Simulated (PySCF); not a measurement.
# TMS (C₄H₁₂Si): NMR shifts in solvents, part 2 of 2

PySCF 2.14.0. Atoms count from 0. Earlier steps stand in the parts before.

## Step 8: Nuclear shieldings: PBE0/pcSseg-1 in cyclohexane

The job: settings as JSON, then the geometry in Å.

```
{"job": {"kind": "nmr", "xc": "PBE0", "basis": "pcSseg-1", "solvent": "cyclohexane", "pop": false}, "charge": 0, "multiplicity": 1}
C     -0.180747    -1.240545    -1.408462
Si    -0.000825    -0.000311    -0.001219
C     -0.055992     1.749749    -0.697328
C     -1.411319    -0.230306     1.227111
C      1.644849    -0.274957     0.874134
H     -1.135152    -1.100735    -1.940972
H     -0.154322    -2.276003    -1.032940
H      0.632833    -1.128822    -2.142990
H      0.039853     2.499992     0.103833
H     -1.006359     1.938552    -1.221935
H      0.762667     1.918529    -1.415138
H     -2.389019    -0.072259     0.744333
H     -1.407420    -1.246206     1.653513
H     -1.329650     0.484519     2.061621
H      1.708835    -1.292103     1.292664
H      2.490715    -0.143315     0.180476
H      1.777044     0.438270     1.703477
```

With the program's defaults for keys left out, this is: GIAO PBE0/pcSseg-1 NMR shielding, non-relativistic, IEF-PCM cyclohexane.

The program printed:

```text
coarse grid: 13408 points
cycle   1  E = -448.7208630198  dE = -1.252e-02  |g| = 5.631e-01  |ddm| = 3.408e+00
cycle   2  E = -448.7059575714  dE =  1.491e-02  |g| = 6.092e-01  |ddm| = 9.250e-01
cycle   3  E = -448.8032149984  dE = -9.726e-02  |g| = 1.237e-02  |ddm| = 5.012e-01
cycle   4  E = -448.8032443829  dE = -2.938e-05  |g| = 8.152e-03  |ddm| = 2.762e-02
cycle   5  E = -448.8032608271  dE = -1.644e-05  |g| = 2.606e-04  |ddm| = 1.002e-02
cycle   6  E = -448.8032608464  dE = -1.922e-08  |g| = 8.991e-05  |ddm| = 5.808e-04
final grid: 121224 points
cycle   7  E = -448.8319023707  dE = -2.476e-05  |g| = 7.977e-03  |ddm| = 2.140e-02
cycle   8  E = -448.8318989080  dE =  3.463e-06  |g| = 8.869e-03  |ddm| = 1.298e-02
cycle   9  E = -448.8319188112  dE = -1.990e-05  |g| = 1.611e-04  |ddm| = 6.601e-03
cycle  10  E = -448.8319188146  dE = -3.391e-09  |g| = 5.134e-05  |ddm| = 2.193e-04
cycle  11  E = -448.8319188153  dE = -6.820e-10  |g| = 2.236e-05  |ddm| = 8.784e-05
converged SCF energy = -448.8319188153

GIAO shielding tensors (ppm)
atom      isotropic    diamagn.    paramagn.     s11        s22        s33       span
  0 C      184.845     255.271     -70.426    182.133    182.215    190.186      8.053
  1 Si     351.939     881.401    -529.462    351.726    352.001    352.089      0.363
  2 C      184.796     255.281     -70.485    182.098    182.113    190.177      8.078
  3 C      184.814     255.274     -70.460    182.081    182.194    190.168      8.087
  4 C      184.825     255.278     -70.453    182.089    182.210    190.175      8.087
  5 H       31.257      31.279      -0.023     27.080     28.708     37.983     10.903
  6 H       31.255      31.276      -0.021     27.077     28.695     37.993     10.916
  7 H       31.255      31.280      -0.025     27.080     28.705     37.978     10.898
  8 H       31.258      31.292      -0.033     27.086     28.706     37.983     10.897
  9 H       31.258      31.288      -0.030     27.086     28.707     37.981     10.894
 10 H       31.258      31.289      -0.031     27.087     28.703     37.985     10.898
 11 H       31.255      31.281      -0.026     27.080     28.703     37.982     10.901
 12 H       31.255      31.279      -0.024     27.080     28.693     37.991     10.911
 13 H       31.259      31.291      -0.032     27.085     28.717     37.975     10.890
 14 H       31.255      31.282      -0.027     27.081     28.695     37.989     10.908
 15 H       31.258      31.286      -0.028     27.082     28.705     37.986     10.905
 16 H       31.257      31.290      -0.033     27.084     28.711     37.977     10.893
```

It took 14 s on 1 thread, shared host.

Key values: δ C0 0.0, Si1 0.0, H5 0.00 ppm (means over like atoms).

## Step 9: Nuclear shieldings: PBE0/pcSseg-1 in tetrahydrofuran

The job, as its differences from that of step 8:

```diff
@@ -1,2 +1,2 @@
-{"job": {"kind": "nmr", "xc": "PBE0", "basis": "pcSseg-1", "solvent": "cyclohexane", "pop": false}, "charge": 0, "multiplicity": 1}
+{"job": {"kind": "nmr", "xc": "PBE0", "basis": "pcSseg-1", "solvent": "tetrahydrofuran", "pop": false}, "charge": 0, "multiplicity": 1}
 C     -0.180747    -1.240545    -1.408462
```

With the program's defaults for keys left out, this is: GIAO PBE0/pcSseg-1 NMR shielding, non-relativistic, IEF-PCM tetrahydrofuran.

The program printed:

```text
coarse grid: 13408 points
cycle   1  E = -448.7225375639  dE = -1.401e-02  |g| = 5.606e-01  |ddm| = 3.408e+00
cycle   2  E = -448.7094390590  dE =  1.310e-02  |g| = 6.014e-01  |ddm| = 9.055e-01
cycle   3  E = -448.8040459708  dE = -9.461e-02  |g| = 1.037e-02  |ddm| = 4.873e-01
cycle   4  E = -448.8040690247  dE = -2.305e-05  |g| = 6.351e-03  |ddm| = 2.272e-02
cycle   5  E = -448.8040784476  dE = -9.423e-06  |g| = 3.095e-04  |ddm| = 7.829e-03
final grid: 121224 points
cycle   6  E = -448.8327166667  dE = -2.512e-05  |g| = 7.869e-03  |ddm| = 2.148e-02
cycle   7  E = -448.8327135527  dE =  3.114e-06  |g| = 8.697e-03  |ddm| = 1.282e-02
cycle   8  E = -448.8327327122  dE = -1.916e-05  |g| = 1.446e-04  |ddm| = 6.449e-03
cycle   9  E = -448.8327327142  dE = -2.059e-09  |g| = 3.443e-05  |ddm| = 1.481e-04
cycle  10  E = -448.8327327144  dE = -1.851e-10  |g| = 1.657e-05  |ddm| = 5.219e-05
converged SCF energy = -448.8327327144

GIAO shielding tensors (ppm)
atom      isotropic    diamagn.    paramagn.     s11        s22        s33       span
  0 C      185.307     255.489     -70.182    182.565    182.644    190.712      8.148
  1 Si     351.822     881.403    -529.580    351.611    351.883    351.973      0.362
  2 C      185.260     255.498     -70.238    182.531    182.545    190.704      8.173
  3 C      185.279     255.492     -70.213    182.516    182.625    190.696      8.179
  4 C      185.286     255.495     -70.209    182.521    182.638    190.700      8.179
  5 H       31.244      31.298      -0.055     27.043     28.693     37.995     10.952
  6 H       31.243      31.295      -0.052     27.041     28.681     38.006     10.965
  7 H       31.243      31.299      -0.056     27.045     28.692     37.992     10.947
  8 H       31.246      31.311      -0.065     27.050     28.692     37.996     10.947
  9 H       31.246      31.308      -0.062     27.051     28.693     37.994     10.943
 10 H       31.246      31.309      -0.062     27.051     28.690     37.998     10.947
 11 H       31.243      31.300      -0.057     27.045     28.689     37.996     10.951
 12 H       31.242      31.298      -0.056     27.044     28.679     38.004     10.960
 13 H       31.246      31.310      -0.064     27.049     28.702     37.988     10.940
 14 H       31.243      31.301      -0.058     27.045     28.681     38.002     10.957
 15 H       31.245      31.305      -0.059     27.046     28.691     37.999     10.954
 16 H       31.245      31.310      -0.064     27.048     28.697     37.990     10.942
```

Run time: 12 s. Hardware: 1 thread, shared host.

Key values: δ C0 0.0, Si1 0.0, H5 0.00 ppm (means over like atoms).

## Step 10: NMR shieldings: PBE0/pcSseg-1 in acetone

The job, as its differences from that of step 9:

```diff
@@ -1,2 +1,2 @@
-{"job": {"kind": "nmr", "xc": "PBE0", "basis": "pcSseg-1", "solvent": "tetrahydrofuran", "pop": false}, "charge": 0, "multiplicity": 1}
+{"job": {"kind": "nmr", "xc": "PBE0", "basis": "pcSseg-1", "solvent": "acetone", "pop": false}, "charge": 0, "multiplicity": 1}
 C     -0.180747    -1.240545    -1.408462
```

Level: GIAO PBE0/pcSseg-1 NMR shielding, non-relativistic, IEF-PCM acetone.

The program printed:

```text
coarse grid: 13408 points
cycle   1  E = -448.7230430145  dE = -1.447e-02  |g| = 5.599e-01  |ddm| = 3.408e+00
cycle   2  E = -448.7104811574  dE =  1.256e-02  |g| = 5.990e-01  |ddm| = 8.998e-01
cycle   3  E = -448.8043054363  dE = -9.382e-02  |g| = 9.857e-03  |ddm| = 4.833e-01
cycle   4  E = -448.8043272251  dE = -2.179e-05  |g| = 5.798e-03  |ddm| = 2.143e-02
cycle   5  E = -448.8043348677  dE = -7.643e-06  |g| = 3.278e-04  |ddm| = 7.160e-03
final grid: 121224 points
cycle   6  E = -448.8329719642  dE = -2.518e-05  |g| = 7.869e-03  |ddm| = 2.148e-02
cycle   7  E = -448.8329689452  dE =  3.019e-06  |g| = 8.678e-03  |ddm| = 1.278e-02
cycle   8  E = -448.8329880128  dE = -1.907e-05  |g| = 1.459e-04  |ddm| = 6.415e-03
cycle   9  E = -448.8329880148  dE = -1.997e-09  |g| = 3.391e-05  |ddm| = 1.416e-04
cycle  10  E = -448.8329880150  dE = -1.564e-10  |g| = 1.539e-05  |ddm| = 4.968e-05
converged SCF energy = -448.8329880150

GIAO shielding tensors (ppm)
atom      isotropic    diamagn.    paramagn.     s11        s22        s33       span
  0 C      185.455     255.558     -70.103    182.701    182.780    190.883      8.183
  1 Si     351.785     881.402    -529.617    351.575    351.846    351.935      0.360
  2 C      185.407     255.567     -70.160    182.667    182.681    190.875      8.208
  3 C      185.427     255.562     -70.135    182.654    182.760    190.867      8.213
  4 C      185.433     255.564     -70.131    182.657    182.773    190.870      8.214
  5 H       31.240      31.305      -0.065     27.032     28.689     37.999     10.967
  6 H       31.239      31.301      -0.063     27.030     28.676     38.011     10.981
  7 H       31.239      31.306      -0.066     27.034     28.688     37.996     10.962
  8 H       31.242      31.318      -0.076     27.039     28.687     38.001     10.962
  9 H       31.242      31.315      -0.072     27.040     28.689     37.998     10.958
 10 H       31.243      31.315      -0.073     27.040     28.685     38.002     10.962
 11 H       31.240      31.307      -0.067     27.034     28.685     38.000     10.966
 12 H       31.239      31.305      -0.066     27.033     28.674     38.008     10.975
 13 H       31.242      31.317      -0.074     27.037     28.698     37.992     10.955
 14 H       31.239      31.307      -0.069     27.034     28.677     38.006     10.972
 15 H       31.241      31.311      -0.070     27.035     28.686     38.003     10.969
 16 H       31.242      31.316      -0.075     27.037     28.693     37.994     10.957
```

Run time: 14 s. Hardware: 1 thread, shared host.

Key values: δ C0 0.0, Si1 0.0, H5 0.00 ppm (means over like atoms).

## Step 11: Nuclear shieldings: PBE0/pcSseg-1 in dichloromethane

The job, as its differences from that of step 10:

```diff
@@ -1,2 +1,2 @@
-{"job": {"kind": "nmr", "xc": "PBE0", "basis": "pcSseg-1", "solvent": "acetone", "pop": false}, "charge": 0, "multiplicity": 1}
+{"job": {"kind": "nmr", "xc": "PBE0", "basis": "pcSseg-1", "solvent": "dichloromethane", "pop": false}, "charge": 0, "multiplicity": 1}
 C     -0.180747    -1.240545    -1.408462
```

Level: GIAO PBE0/pcSseg-1 NMR shielding, non-relativistic, IEF-PCM dichloromethane.

The program printed:

```text
coarse grid: 13408 points
cycle   1  E = -448.7226661322  dE = -1.412e-02  |g| = 5.605e-01  |ddm| = 3.408e+00
cycle   2  E = -448.7097045658  dE =  1.296e-02  |g| = 6.008e-01  |ddm| = 9.040e-01
cycle   3  E = -448.8041115713  dE = -9.441e-02  |g| = 1.024e-02  |ddm| = 4.863e-01
cycle   4  E = -448.8041342779  dE = -2.271e-05  |g| = 6.210e-03  |ddm| = 2.238e-02
cycle   5  E = -448.8041432304  dE = -8.953e-06  |g| = 3.140e-04  |ddm| = 7.659e-03
final grid: 121224 points
cycle   6  E = -448.8327811639  dE = -2.514e-05  |g| = 7.869e-03  |ddm| = 2.148e-02
cycle   7  E = -448.8327780740  dE =  3.090e-06  |g| = 8.692e-03  |ddm| = 1.281e-02
cycle   8  E = -448.8327972098  dE = -1.914e-05  |g| = 1.448e-04  |ddm| = 6.440e-03
cycle   9  E = -448.8327972119  dE = -2.039e-09  |g| = 3.417e-05  |ddm| = 1.460e-04
cycle  10  E = -448.8327972121  dE = -1.743e-10  |g| = 1.622e-05  |ddm| = 5.121e-05
converged SCF energy = -448.8327972121

GIAO shielding tensors (ppm)
atom      isotropic    diamagn.    paramagn.     s11        s22        s33       span
  0 C      185.344     255.506     -70.162    182.599    182.679    190.755      8.156
  1 Si     351.813     881.402    -529.589    351.602    351.874    351.963      0.362
  2 C      185.297     255.515     -70.218    182.565    182.580    190.747      8.182
  3 C      185.316     255.510     -70.194    182.551    182.659    190.738      8.187
  4 C      185.323     255.513     -70.189    182.555    182.672    190.743      8.188
  5 H       31.243      31.300      -0.057     27.040     28.692     37.996     10.956
  6 H       31.242      31.297      -0.055     27.038     28.679     38.007     10.969
  7 H       31.242      31.301      -0.059     27.042     28.691     37.993     10.951
  8 H       31.245      31.313      -0.068     27.047     28.691     37.998     10.950
  9 H       31.245      31.310      -0.065     27.048     28.692     37.995     10.947
 10 H       31.245      31.310      -0.065     27.049     28.689     37.999     10.951
 11 H       31.242      31.302      -0.060     27.042     28.688     37.997     10.954
 12 H       31.241      31.300      -0.058     27.041     28.678     38.005     10.964
 13 H       31.245      31.312      -0.067     27.046     28.701     37.989     10.943
 14 H       31.242      31.303      -0.061     27.042     28.680     38.003     10.961
 15 H       31.244      31.306      -0.062     27.043     28.690     38.000     10.958
 16 H       31.244      31.311      -0.067     27.045     28.696     37.991     10.946
```

Run time: 13 s. Hardware: 1 thread, shared host.

Key values: δ C0 0.0, Si1 0.0, H5 0.00 ppm (means over like atoms).

## Step 12: NMR shieldings: WP04/pcSseg-1 in chloroform

The job, as its differences from that of step 11:

```diff
@@ -1,2 +1,2 @@
-{"job": {"kind": "nmr", "xc": "PBE0", "basis": "pcSseg-1", "solvent": "dichloromethane", "pop": false}, "charge": 0, "multiplicity": 1}
+{"job": {"kind": "nmr", "xc": "WP04", "basis": "pcSseg-1", "solvent": "chloroform", "pop": false}, "charge": 0, "multiplicity": 1}
 C     -0.180747    -1.240545    -1.408462
```

Level: GIAO WP04/pcSseg-1 NMR shielding, non-relativistic, IEF-PCM chloroform.

The program printed:

```text
coarse grid: 13408 points
cycle   1  E = -456.5957293921  dE = -5.112e-02  |g| = 8.874e-01  |ddm| = 3.560e+00
cycle   2  E = -456.4974452062  dE =  9.828e-02  |g| = 1.040e+00  |ddm| = 1.490e+00
cycle   3  E = -456.7942774075  dE = -2.968e-01  |g| = 3.515e-02  |ddm| = 8.875e-01
cycle   4  E = -456.7945032581  dE = -2.259e-04  |g| = 8.580e-03  |ddm| = 4.137e-02
cycle   5  E = -456.7945221831  dE = -1.892e-05  |g| = 3.698e-03  |ddm| = 1.521e-02
cycle   6  E = -456.7945253480  dE = -3.165e-06  |g| = 2.219e-04  |ddm| = 4.627e-03
final grid: 121224 points
cycle   7  E = -456.8360305178  dE = -4.274e-05  |g| = 8.261e-03  |ddm| = 2.630e-02
cycle   8  E = -456.8360212835  dE =  9.234e-06  |g| = 1.023e-02  |ddm| = 1.428e-02
cycle   9  E = -456.8360480972  dE = -2.681e-05  |g| = 2.722e-04  |ddm| = 7.678e-03
cycle  10  E = -456.8360481028  dE = -5.682e-09  |g| = 6.654e-05  |ddm| = 2.168e-04
cycle  11  E = -456.8360481034  dE = -5.820e-10  |g| = 2.503e-05  |ddm| = 9.963e-05
converged SCF energy = -456.8360481034

GIAO shielding tensors (ppm)
atom      isotropic    diamagn.    paramagn.     s11        s22        s33       span
  0 C      173.140     256.320     -83.180    170.784    170.857    177.780      6.996
  1 Si     338.647     884.569    -545.923    338.442    338.710    338.787      0.345
  2 C      173.098     256.327     -83.229    170.755    170.772    177.767      7.011
  3 C      173.104     256.318     -83.214    170.735    170.825    177.752      7.017
  4 C      173.122     256.325     -83.203    170.747    170.853    177.766      7.019
  5 H       31.548      31.978      -0.430     27.754     29.224     37.664      9.910
  6 H       31.547      31.974      -0.428     27.753     29.213     37.674      9.921
  7 H       31.546      31.978      -0.432     27.755     29.222     37.660      9.905
  8 H       31.550      31.992      -0.442     27.761     29.224     37.665      9.904
  9 H       31.550      31.987      -0.438     27.762     29.224     37.663      9.901
 10 H       31.550      31.988      -0.438     27.762     29.221     37.667      9.905
 11 H       31.547      31.979      -0.432     27.757     29.221     37.664      9.907
 12 H       31.546      31.977      -0.431     27.756     29.212     37.671      9.915
 13 H       31.550      31.992      -0.442     27.760     29.233     37.657      9.898
 14 H       31.547      31.981      -0.434     27.757     29.214     37.670      9.913
 15 H       31.549      31.985      -0.436     27.757     29.222     37.668      9.911
 16 H       31.549      31.991      -0.442     27.759     29.228     37.659      9.901
```

Run time: 14 s. Hardware: 1 thread, shared host.

This run: δ C0 0.0, Si1 0.0, H5 0.00 ppm (means over like atoms).

## Step 13: Shielding tensors: wB97X-D/pcSseg-1 in chloroform

The job, as its differences from that of step 12:

```diff
@@ -1,2 +1,2 @@
-{"job": {"kind": "nmr", "xc": "WP04", "basis": "pcSseg-1", "solvent": "chloroform", "pop": false}, "charge": 0, "multiplicity": 1}
+{"job": {"kind": "nmr", "xc": "wB97X-D", "basis": "pcSseg-1", "solvent": "chloroform", "pop": false}, "charge": 0, "multiplicity": 1}
 C     -0.180747    -1.240545    -1.408462
```

Level: GIAO wB97X-D/pcSseg-1 NMR shielding, non-relativistic, IEF-PCM chloroform.

The program printed:

```text
coarse grid: 13408 points
cycle   1  E = -449.0361921209  dE =  1.012e-01  |g| = 3.739e-01  |ddm| = 3.349e+00
cycle   2  E = -449.0569586488  dE = -2.077e-02  |g| = 2.611e-01  |ddm| = 4.686e-01
cycle   3  E = -449.0736197243  dE = -1.666e-02  |g| = 1.594e-02  |ddm| = 1.854e-01
cycle   4  E = -449.0737297189  dE = -1.100e-04  |g| = 1.577e-03  |ddm| = 4.034e-02
cycle   5  E = -449.0737307358  dE = -1.017e-06  |g| = 5.865e-04  |ddm| = 5.603e-03
final grid: 121224 points
cycle   6  E = -449.1077325000  dE = -1.864e-04  |g| = 3.564e-03  |ddm| = 3.552e-02
cycle   7  E = -449.1077358713  dE = -3.371e-06  |g| = 1.636e-03  |ddm| = 6.031e-03
cycle   8  E = -449.1077363850  dE = -5.137e-07  |g| = 4.791e-04  |ddm| = 1.472e-03
cycle   9  E = -449.1077364649  dE = -7.994e-08  |g| = 1.149e-04  |ddm| = 8.389e-04
cycle  10  E = -449.1077364688  dE = -3.932e-09  |g| = 1.800e-05  |ddm| = 1.840e-04
cycle  11  E = -449.1077364690  dE = -1.925e-10  |g| = 7.584e-06  |ddm| = 6.844e-05
converged SCF energy = -449.1077364690

GIAO shielding tensors (ppm)
atom      isotropic    diamagn.    paramagn.     s11        s22        s33       span
  0 C      185.298     255.890     -70.592    182.840    182.908    190.145      7.305
  1 Si     352.821     881.225    -528.404    352.627    352.877    352.958      0.332
  2 C      185.252     255.904     -70.652    182.803    182.817    190.137      7.334
  3 C      185.275     255.899     -70.625    182.798    182.897    190.129      7.331
  4 C      185.280     255.899     -70.619    182.796    182.909    190.135      7.339
  5 H       31.360      31.471      -0.111     27.180     28.827     38.072     10.892
  6 H       31.359      31.469      -0.109     27.179     28.815     38.084     10.905
  7 H       31.359      31.473      -0.114     27.182     28.826     38.070     10.888
  8 H       31.362      31.486      -0.124     27.186     28.826     38.074     10.887
  9 H       31.362      31.482      -0.120     27.188     28.827     38.071     10.884
 10 H       31.362      31.482      -0.120     27.188     28.823     38.075     10.887
 11 H       31.359      31.474      -0.115     27.181     28.822     38.072     10.891
 12 H       31.359      31.472      -0.113     27.182     28.814     38.082     10.900
 13 H       31.363      31.484      -0.121     27.186     28.836     38.066     10.880
 14 H       31.359      31.476      -0.116     27.183     28.816     38.079     10.897
 15 H       31.362      31.477      -0.116     27.183     28.825     38.077     10.894
 16 H       31.361      31.483      -0.122     27.185     28.831     38.068     10.882
```

It took 17 s on 1 thread, shared host.

This run: δ C0 0.0, Si1 0.0, H5 0.00 ppm (means over like atoms).

## Step 14: Side by side: NMR shifts

Isotropic shieldings (ppm), means over like atoms, with basis size and wall time:

```csv
run,C0,H5,Si1,functions,time
PBE0/pcSseg-1 in chloroform,185.2,31.25,351.9,152,12 s
PBE0/pcSseg-1 in dimethylsulfoxide,185.5,31.24,351.8,152,13 s
PBE0/pcSseg-1 in water,185.5,31.24,351.8,152,12 s
PBE0/pcSseg-1 in acetonitrile,185.5,31.24,351.8,152,13 s
PBE0/pcSseg-1 in benzene,184.9,31.25,351.9,152,13 s
PBE0/pcSseg-1 in methanol,185.5,31.24,351.8,152,14 s
PBE0/pcSseg-1 in cyclohexane,184.8,31.26,351.9,152,14 s
PBE0/pcSseg-1 in tetrahydrofuran,185.3,31.24,351.8,152,12 s
PBE0/pcSseg-1 in acetone,185.4,31.24,351.8,152,14 s
PBE0/pcSseg-1 in dichloromethane,185.3,31.24,351.8,152,13 s
WP04/pcSseg-1 in chloroform,173.1,31.55,338.6,152,14 s
wB97X-D/pcSseg-1 in chloroform,185.3,31.36,352.8,152,17 s
```

## Step 15: What came out

This closing draws on all 2 parts.

| quantity | value |
| --- | --- |
| shieldings of C, H, Si (PBE0/pcSseg-1, chloroform, a mean where the table joins atoms) | C0 185.2, H5 31.2, Si1 351.9 ppm |
| range of the shielding of C0 (PBE0/pcSseg-1 runs) | 184.8 to 185.5 ppm |

At one level, PBE0/pcSseg-1: In ppm, C0 (with its like atoms) moves most: its shielding spreads over 0.7 ppm, from 184.8 (PBE0/pcSseg-1 in cyclohexane) to 185.5 (PBE0/pcSseg-1 in water).
